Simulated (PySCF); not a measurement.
# C2H5FOSi: core binding energies at several levels of theory, part 3 of 4

PySCF 2.14.0. Atoms count from 0. The steps go on from the part before.

## (7) Core-electron binding energies: HF, X2C

The job: settings as JSON, then the geometry in Å.

```
{"job": {"kind": "xps", "xc": "HF"}, "charge": 0, "multiplicity": 1}
C     -1.483182     0.090024     0.149207
C     -0.238561    -0.061760    -0.673466
O     -0.246818    -0.193275    -1.878570
Si     1.512484    -0.066037     0.121798
F      1.397083     0.158523     1.732371
H     -1.526838    -0.704351     0.912537
H     -2.373704     0.051000    -0.493612
H     -1.451599     1.044564     0.700087
H      2.150665    -1.385170    -0.133968
H      2.308488     1.046435    -0.461084
```

With the program's defaults for keys left out, this is: delta-SCF UKS HF, pcX-2 on the ionised atom, pcseg-1 elsewhere, spin-free X2C.

The log of the run:

```text
ground state, core basis on atom 0 (C), 130 functions
  cycle   1  E = -542.40784102  |g| = 8.07e-01
  cycle   2  E = -542.48965273  |g| = 6.53e-01
  cycle   3  E = -542.56703019  |g| = 7.25e-02
  cycle   4  E = -542.56933634  |g| = 3.48e-02
  cycle   5  E = -542.56971950  |g| = 1.09e-02
  cycle   6  E = -542.56979875  |g| = 5.44e-03
  cycle   7  E = -542.56981960  |g| = 1.66e-03
  cycle   8  E = -542.56982129  |g| = 4.89e-04
  E(ground) = -542.56982129 Eh
hole in C 1s of atom 0
  cycle   1  E = -531.31674764  |g| = 1.49e+00
  cycle   2  E = -531.67002570  |g| = 7.57e-01
  cycle   3  E = -531.85431312  |g| = 1.35e-01
  cycle   4  E = -531.86034200  |g| = 6.11e-02
  cycle   5  E = -531.86188441  |g| = 1.68e-02
  cycle   6  E = -531.86235727  |g| = 9.29e-03
  cycle   7  E = -531.86256921  |g| = 3.21e-03
  cycle   8  E = -531.86259172  |g| = 1.17e-03
  cycle   9  E = -531.86259493  |g| = 7.96e-04
  cycle  10  E = -531.86259629  |g| = 7.41e-04
  cycle  11  E = -531.86259791  |g| = 7.30e-04
  cycle  12  E = -531.86260008  |g| = 7.26e-04
  cycle  13  E = -531.86260990  |g| = 7.12e-04
  cycle  14  E = -531.86266043  |g| = 7.46e-04
  cycle  15  E = -531.86265509  |g| = 6.30e-04
  cycle  16  E = -531.86267946  |g| = 2.78e-03
  cycle  17  E = -531.86267295  |g| = 1.16e-03
  cycle  18  E = -531.86269472  |g| = 4.29e-04
  cycle  19  E = -531.86269495  |g| = 7.29e-04
  cycle  20  E = -531.86269825  |g| = 9.32e-05
  E(ion) = -531.86269825 Eh   <S^2> = 0.8132   hole on atom = 1.000   binding energy = 291.356 eV
ground state, core basis on atom 1 (C), 130 functions
  cycle   1  E = -542.57873974  |g| = 3.37e-02
  cycle   2  E = -542.57888847  |g| = 8.22e-03
  cycle   3  E = -542.57889832  |g| = 5.02e-03
  cycle   4  E = -542.57890312  |g| = 7.89e-04
  cycle   5  E = -542.57890329  |g| = 2.21e-04
  E(ground) = -542.57890329 Eh
hole in C 1s of atom 1
  cycle   1  E = -531.23952528  |g| = 1.49e+00
  cycle   2  E = -531.49292575  |g| = 9.52e-01
  cycle   3  E = -531.76497774  |g| = 2.41e-01
  cycle   4  E = -531.78605693  |g| = 7.45e-02
  cycle   5  E = -531.78917948  |g| = 2.97e-02
  cycle   6  E = -531.79144873  |g| = 2.87e-02
  cycle   7  E = -531.79229292  |g| = 2.92e-02
  cycle   8  E = -531.78727824  |g| = 2.33e-02
  cycle   9  E = -531.78263019  |g| = 1.33e-02
  cycle  10  E = -531.78219483  |g| = 7.25e-03
[... 30 cycles left out ...]
  cycle  41  E = -531.78165496  |g| = 3.53e-03
  cycle  42  E = -531.78174218  |g| = 3.44e-03
  cycle  43  E = -531.78175385  |g| = 3.44e-03
  cycle  44  E = -531.78171240  |g| = 3.46e-03
  cycle  45  E = -531.78357840  |g| = 1.06e-02
  cycle  46  E = -531.78248357  |g| = 5.91e-03
  cycle  47  E = -531.78323606  |g| = 9.37e-03
  cycle  48  E = -531.78249603  |g| = 6.02e-03
  cycle  49  E = -531.78200075  |g| = 4.03e-03
  cycle  50  E = -531.78039142  |g| = 9.92e-03
hole again with damping 0.5
  cycle   1  E = -531.23952528  |g| = 1.49e+00
  cycle   2  E = -531.49292575  |g| = 9.52e-01
  cycle   3  E = -531.78069120  |g| = 1.15e-01
  cycle   4  E = -531.78594439  |g| = 5.31e-02
  cycle   5  E = -531.78751490  |g| = 3.76e-02
  cycle   6  E = -531.78962765  |g| = 2.90e-02
  cycle   7  E = -531.79176492  |g| = 2.89e-02
  cycle   8  E = -531.79281289  |g| = 2.95e-02
  cycle   9  E = -531.78492537  |g| = 1.98e-02
  cycle  10  E = -531.78269098  |g| = 1.18e-02
[... 60 cycles left out ...]
  cycle  71  E = -531.78190907  |g| = 3.66e-03
  cycle  72  E = -531.78182313  |g| = 3.55e-03
  cycle  73  E = -531.78193708  |g| = 3.73e-03
  cycle  74  E = -531.78173385  |g| = 3.55e-03
  cycle  75  E = -531.78207499  |g| = 4.22e-03
  cycle  76  E = -531.78209163  |g| = 4.28e-03
  cycle  77  E = -531.78203201  |g| = 4.07e-03
  cycle  78  E = -531.78190403  |g| = 3.72e-03
  cycle  79  E = -531.78008578  |g| = 1.16e-02
  cycle  80  E = -531.78151862  |g| = 3.90e-03
hole again, all orbitals by overlap
  cycle   1  E = -531.23952528  |g| = 1.49e+00
  cycle   2  E = -531.49292575  |g| = 9.52e-01
  cycle   3  E = -531.78069120  |g| = 1.15e-01
  cycle   4  E = -531.78594439  |g| = 5.31e-02
  cycle   5  E = -531.78751490  |g| = 3.76e-02
  cycle   6  E = -531.78962765  |g| = 2.90e-02
  cycle   7  E = -531.79176492  |g| = 2.89e-02
  cycle   8  E = -531.79281289  |g| = 2.95e-02
  cycle   9  E = -531.78492537  |g| = 1.98e-02
  cycle  10  E = -531.78269098  |g| = 1.18e-02
[... 60 cycles left out ...]
  cycle  71  E = -531.78190907  |g| = 3.66e-03
  cycle  72  E = -531.78182313  |g| = 3.55e-03
  cycle  73  E = -531.78193708  |g| = 3.73e-03
  cycle  74  E = -531.78173385  |g| = 3.55e-03
  cycle  75  E = -531.78207499  |g| = 4.22e-03
  cycle  76  E = -531.78209163  |g| = 4.28e-03
  cycle  77  E = -531.78203201  |g| = 4.07e-03
  cycle  78  E = -531.78190403  |g| = 3.72e-03
  cycle  79  E = -531.78008578  |g| = 1.16e-02
  cycle  80  E = -531.78151862  |g| = 3.90e-03
  E(ion) = -531.78151862 Eh   <S^2> = 0.9737   hole on atom = 1.000   binding energy = 293.812 eV
ground state, core basis on atom 2 (O), 130 functions
  cycle   1  E = -542.59868752  |g| = 3.72e-02
  cycle   2  E = -542.59878897  |g| = 1.72e-02
  cycle   3  E = -542.59883309  |g| = 6.74e-03
  cycle   4  E = -542.59884149  |g| = 6.71e-04
  cycle   5  E = -542.59884176  |g| = 3.02e-04
  E(ground) = -542.59884176 Eh
hole in O 1s of atom 2
  cycle   1  E = -522.01175733  |g| = 2.20e+00
  cycle   2  E = -522.51931197  |g| = 1.23e+00
  cycle   3  E = -522.84265847  |g| = 1.16e-01
  cycle   4  E = -522.84782065  |g| = 3.15e-02
  cycle   5  E = -522.84852908  |g| = 1.50e-02
  cycle   6  E = -522.84883780  |g| = 4.93e-03
  cycle   7  E = -522.84887696  |g| = 2.21e-03
  cycle   8  E = -522.84888508  |g| = 1.04e-03
  cycle   9  E = -522.84888677  |g| = 3.72e-04
  E(ion) = -522.84888677 Eh   <S^2> = 0.7736   hole on atom = 1.000   binding energy = 537.424 eV
ground state, core basis on atom 3 (Si), 141 functions
  cycle   1  E = -542.64498366  |g| = 8.38e-02
  cycle   2  E = -542.64540234  |g| = 2.78e-02
  cycle   3  E = -542.64550271  |g| = 1.56e-02
  cycle   4  E = -542.64554745  |g| = 1.16e-03
  cycle   5  E = -542.64554813  |g| = 4.94e-04
  E(ground) = -542.64554813 Eh
hole in Si 1s of atom 3
  cycle   1  E = -473.64647683  |g| = 4.31e+00
  cycle   2  E = -474.58364882  |g| = 1.00e+00
  cycle   3  E = -474.67587420  |g| = 1.36e-01
  cycle   4  E = -474.68020276  |g| = 7.00e-02
  cycle   5  E = -474.68192364  |g| = 9.90e-03
  cycle   6  E = -474.68199133  |g| = 5.00e-03
  cycle   7  E = -474.68201551  |g| = 2.17e-03
  cycle   8  E = -474.68202427  |g| = 1.17e-03
  cycle   9  E = -474.68202788  |g| = 5.86e-04
  cycle  10  E = -474.68202897  |g| = 3.35e-04
  E(ion) = -474.68202897 Eh   <S^2> = 0.7547   hole on atom = 1.000   binding energy = 1849.382 eV
hole in Si 2p of atom 3
  cycle   1  E = -538.36140857  |g| = 1.20e+00
  cycle   2  E = -538.63754804  |g| = 3.97e-01
  cycle   3  E = -538.66492010  |g| = 7.57e-02
  cycle   4  E = -538.66670109  |g| = 3.27e-02
  cycle   5  E = -538.66718871  |g| = 8.33e-03
  cycle   6  E = -538.66725673  |g| = 4.78e-03
  cycle   7  E = -538.66728625  |g| = 2.16e-03
  cycle   8  E = -538.66729409  |g| = 9.90e-04
  cycle   9  E = -538.66729610  |g| = 4.11e-04
  E(ion) = -538.66729610 Eh   <S^2> = 0.7564   hole on atom = 1.002   binding energy = 108.254 eV
  2p3/2 = 108.033 eV   2p1/2 = 108.628 eV
ground state, core basis on atom 4 (F), 130 functions
  cycle   1  E = -542.62502480  |g| = 3.91e-02
  cycle   2  E = -542.62513168  |g| = 9.13e-03
  cycle   3  E = -542.62514191  |g| = 4.73e-03
  cycle   4  E = -542.62514503  |g| = 5.57e-04
  cycle   5  E = -542.62514519  |g| = 2.08e-04
  E(ground) = -542.62514519 Eh
hole in F 1s of atom 4
  cycle   1  E = -516.30848924  |g| = 2.56e+00
  cycle   2  E = -516.98169393  |g| = 1.16e+00
  cycle   3  E = -517.19677511  |g| = 7.99e-02
  cycle   4  E = -517.19826441  |g| = 2.58e-02
  cycle   5  E = -517.19850794  |g| = 1.38e-02
  cycle   6  E = -517.19861078  |g| = 3.57e-03
  cycle   7  E = -517.19862045  |g| = 7.64e-04
  cycle   8  E = -517.19862107  |g| = 3.56e-04
  E(ion) = -517.19862107 Eh   <S^2> = 0.7608   hole on atom = 1.000   binding energy = 691.891 eV
```

Run time: 40 s. Hardware: 1 thread of Arm Neoverse V2, shared host; peak memory 0.51 GiB.

Diagnosis: The run did not converge. Numbers from the part that failed are no properties of the molecule.

## (8) X-ray photoelectron lines: SCAN, X2C

The job, as its differences from that of step 7:

```diff
@@ -1,2 +1,2 @@
-{"job": {"kind": "xps", "xc": "HF"}, "charge": 0, "multiplicity": 1}
+{"job": {"kind": "xps", "basis": "pcX-1"}, "charge": 0, "multiplicity": 1}
 C     -1.483182     0.090024     0.149207
```

Level: delta-SCF UKS SCAN, pcX-1 on the ionised atom, pcseg-1 elsewhere, spin-free X2C.

The log of the run:

```text
ground state, core basis on atom 0 (C), 109 functions
  cycle   1  E = -544.24920749  |g| = 8.23e-01
  cycle   2  E = -543.49981545  |g| = 2.03e+00
  cycle   3  E = -544.35775902  |g| = 3.39e-01
  cycle   4  E = -544.37953551  |g| = 1.09e-01
  cycle   5  E = -544.38147657  |g| = 3.53e-02
  cycle   6  E = -544.38171670  |g| = 7.19e-03
  cycle   7  E = -544.38172802  |g| = 1.47e-03
  cycle   8  E = -544.38172993  |g| = 3.53e-04
  E(ground) = -544.41489968 Eh
hole in C 1s of atom 0
  cycle   1  E = -533.12111136  |g| = 1.50e+00
  cycle   2  E = -532.31839592  |g| = 1.91e+00
  cycle   3  E = -533.46826741  |g| = 7.08e-01
  cycle   4  E = -533.54366885  |g| = 5.70e-01
  cycle   5  E = -533.67459900  |g| = 4.72e-02
  cycle   6  E = -533.67540712  |g| = 1.69e-02
  cycle   7  E = -533.67549110  |g| = 9.72e-03
  cycle   8  E = -533.67552322  |g| = 2.83e-03
  cycle   9  E = -533.67552724  |g| = 9.30e-04
  cycle  10  E = -533.67552963  |g| = 6.27e-04
  cycle  11  E = -533.67552970  |g| = 1.68e-04
  E(ion) = -533.70815266 Eh   <S^2> = 0.7678   hole on atom = 1.000   binding energy = 291.345 eV
ground state, core basis on atom 1 (C), 109 functions
  cycle   1  E = -544.37995339  |g| = 4.92e-02
  cycle   2  E = -544.37914602  |g| = 7.84e-02
  cycle   3  E = -544.38032434  |g| = 2.54e-02
  cycle   4  E = -544.38045267  |g| = 5.12e-03
  cycle   5  E = -544.38045852  |g| = 1.56e-03
  cycle   6  E = -544.38045798  |g| = 4.55e-04
  E(ground) = -544.41323880 Eh
hole in C 1s of atom 1
  cycle   1  E = -533.04068317  |g| = 1.50e+00
  cycle   2  E = -530.54099448  |g| = 2.41e+00
  cycle   3  E = -533.01121418  |g| = 1.10e+00
  cycle   4  E = -533.40350996  |g| = 6.92e-01
  cycle   5  E = -533.55014094  |g| = 3.44e-01
  cycle   6  E = -533.59133418  |g| = 1.30e-01
  cycle   7  E = -533.59896568  |g| = 2.01e-02
  cycle   8  E = -533.59936493  |g| = 1.18e-02
  cycle   9  E = -533.59959874  |g| = 8.40e-03
  cycle  10  E = -533.59986755  |g| = 6.23e-03
  cycle  11  E = -533.60006381  |g| = 2.90e-03
  cycle  12  E = -533.60006854  |g| = 1.16e-03
  cycle  13  E = -533.60007236  |g| = 6.99e-04
  cycle  14  E = -533.60007292  |g| = 4.06e-04
  E(ion) = -533.63184732 Eh   <S^2> = 0.8590   hole on atom = 1.000   binding energy = 293.377 eV
ground state, core basis on atom 2 (O), 109 functions
  cycle   1  E = -544.38280113  |g| = 4.28e-02
  cycle   2  E = -544.38189934  |g| = 7.57e-02
  cycle   3  E = -544.38303661  |g| = 2.20e-02
  cycle   4  E = -544.38311804  |g| = 6.91e-03
  cycle   5  E = -544.38313028  |g| = 1.78e-03
  cycle   6  E = -544.38313147  |g| = 2.54e-04
  E(ground) = -544.41377254 Eh
hole in O 1s of atom 2
  cycle   1  E = -523.77483225  |g| = 2.21e+00
  cycle   2  E = -522.68806534  |g| = 2.37e+00
  cycle   3  E = -524.34440287  |g| = 7.19e-01
  cycle   4  E = -524.51065878  |g| = 4.92e-01
  cycle   5  E = -524.59658895  |g| = 1.10e-01
  cycle   6  E = -524.60009118  |g| = 5.12e-02
  cycle   7  E = -524.60132894  |g| = 1.05e-02
  cycle   8  E = -524.60137587  |g| = 2.44e-03
  cycle   9  E = -524.60137816  |g| = 1.43e-03
  cycle  10  E = -524.60137994  |g| = 3.73e-04
  E(ion) = -524.63428716 Eh   <S^2> = 0.7653   hole on atom = 1.000   binding energy = 538.227 eV
ground state, core basis on atom 3 (Si), 121 functions
  cycle   1  E = -544.47984569  |g| = 1.83e-01
  cycle   2  E = -544.47962438  |g| = 5.61e-02
  cycle   3  E = -544.47855682  |g| = 8.96e-02
  cycle   4  E = -544.47998919  |g| = 2.08e-02
  cycle   5  E = -544.48005863  |g| = 8.17e-03
  cycle   6  E = -544.48006879  |g| = 3.37e-04
  E(ground) = -544.47114762 Eh
hole in Si 1s of atom 3
  cycle   1  E = -475.50510734  |g| = 4.35e+00
  cycle   2  E = -475.02009745  |g| = 2.38e+00
  cycle   3  E = -475.42139479  |g| = 1.50e+00
  cycle   4  E = -476.42871954  |g| = 5.52e-01
  cycle   5  E = -476.50077449  |g| = 3.32e-01
  cycle   6  E = -476.54799234  |g| = 8.12e-02
  cycle   7  E = -476.55046476  |g| = 3.21e-02
  cycle   8  E = -476.55075001  |g| = 1.35e-02
  cycle   9  E = -476.55083032  |g| = 1.92e-03
  cycle  10  E = -476.55083241  |g| = 8.39e-04
  cycle  11  E = -476.55083301  |g| = 1.97e-04
  E(ion) = -476.55153635 Eh   <S^2> = 0.7523   hole on atom = 1.000   binding energy = 1848.187 eV
hole in Si 2p of atom 3
  cycle   1  E = -540.16174890  |g| = 1.22e+00
  cycle   2  E = -539.76709493  |g| = 1.33e+00
  cycle   3  E = -540.19172264  |g| = 7.98e-01
  cycle   4  E = -540.45565480  |g| = 1.92e-01
  cycle   5  E = -540.46635388  |g| = 1.07e-01
  cycle   6  E = -540.47150038  |g| = 2.88e-02
  cycle   7  E = -540.47180588  |g| = 1.16e-02
  cycle   8  E = -540.47185022  |g| = 3.50e-03
  cycle   9  E = -540.47185665  |g| = 7.01e-04
  cycle  10  E = -540.47185659  |g| = 2.83e-04
  E(ion) = -540.47551370 Eh   <S^2> = 0.7513   hole on atom = 1.002   binding energy = 108.727 eV
  2p3/2 = 108.441 eV   2p1/2 = 109.068 eV
ground state, core basis on atom 4 (F), 109 functions
  cycle   1  E = -544.37851554  |g| = 4.77e-02
  cycle   2  E = -544.37852205  |g| = 3.58e-02
  cycle   3  E = -544.37862969  |g| = 3.24e-02
  cycle   4  E = -544.37883403  |g| = 6.78e-03
  cycle   5  E = -544.37884184  |g| = 2.00e-03
  cycle   6  E = -544.37884382  |g| = 4.40e-04
  E(ground) = -544.41467736 Eh
hole in F 1s of atom 4
  cycle   1  E = -518.04118172  |g| = 2.57e+00
  cycle   2  E = -517.39886091  |g| = 2.33e+00
  cycle   3  E = -518.36494228  |g| = 1.09e+00
  cycle   4  E = -518.72407940  |g| = 6.85e-01
  cycle   5  E = -518.89780112  |g| = 1.97e-01
  cycle   6  E = -518.91298201  |g| = 7.33e-02
  cycle   7  E = -518.91613346  |g| = 7.17e-03
  cycle   8  E = -518.91615791  |g| = 3.39e-03
  cycle   9  E = -518.91616243  |g| = 1.15e-03
  cycle  10  E = -518.91616325  |g| = 2.07e-04
  E(ion) = -518.95798713 Eh   <S^2> = 0.7566   hole on atom = 1.000   binding energy = 692.712 eV
```

It took 19 s on 1 thread of Arm Neoverse V2, shared host; peak memory 0.51 GiB.

Binding energies by hole, beside the orbital energy of the ground state; the difference holds orbital relaxation and, for a density functional, its self-interaction error:

| hole | stands for | environment | ΔSCF (eV; 2p as the shell's mean) | −ε (eV) | ⟨S²⟩ |
| --- | --- | --- | --- | --- | --- |
| C1s on C0 | C0 | methyl carbon α to a carbonyl | 291.35 | 274.0 | 0.768 |
| C1s on C1 | C1 | carbonyl carbon | 293.38 (doubtful) | 276.2 | 0.859 |
| O1s on O2 | O2 | carbonyl oxygen | 538.23 | 516.7 | 0.765 |
| Si1s on Si3 | Si3 | silicon bonded to C, F, 2 H | 1848.19 | 1794.7 | 0.752 |
| Si2p on Si3 | Si3 | silicon bonded to C, F, 2 H | 108.65 | 97.5 | 0.751 |
| F1s on F4 | F4 | fluorine bonded to Si | 692.71 | 666.1 | 0.757 |

Doubtful: the ion did not converge, its hole moved, or its ⟨S²⟩ is well above 0.75.

With the spin-orbit splitting: Si3 2p3/2 108.44, 2p1/2 109.07 eV. The table gives each 2p level as the mean over the whole 2p shell (two parts 2p3/2, one part 2p1/2), which differs a little from the single hole in the log.

(Continued in part 4 of 4.)
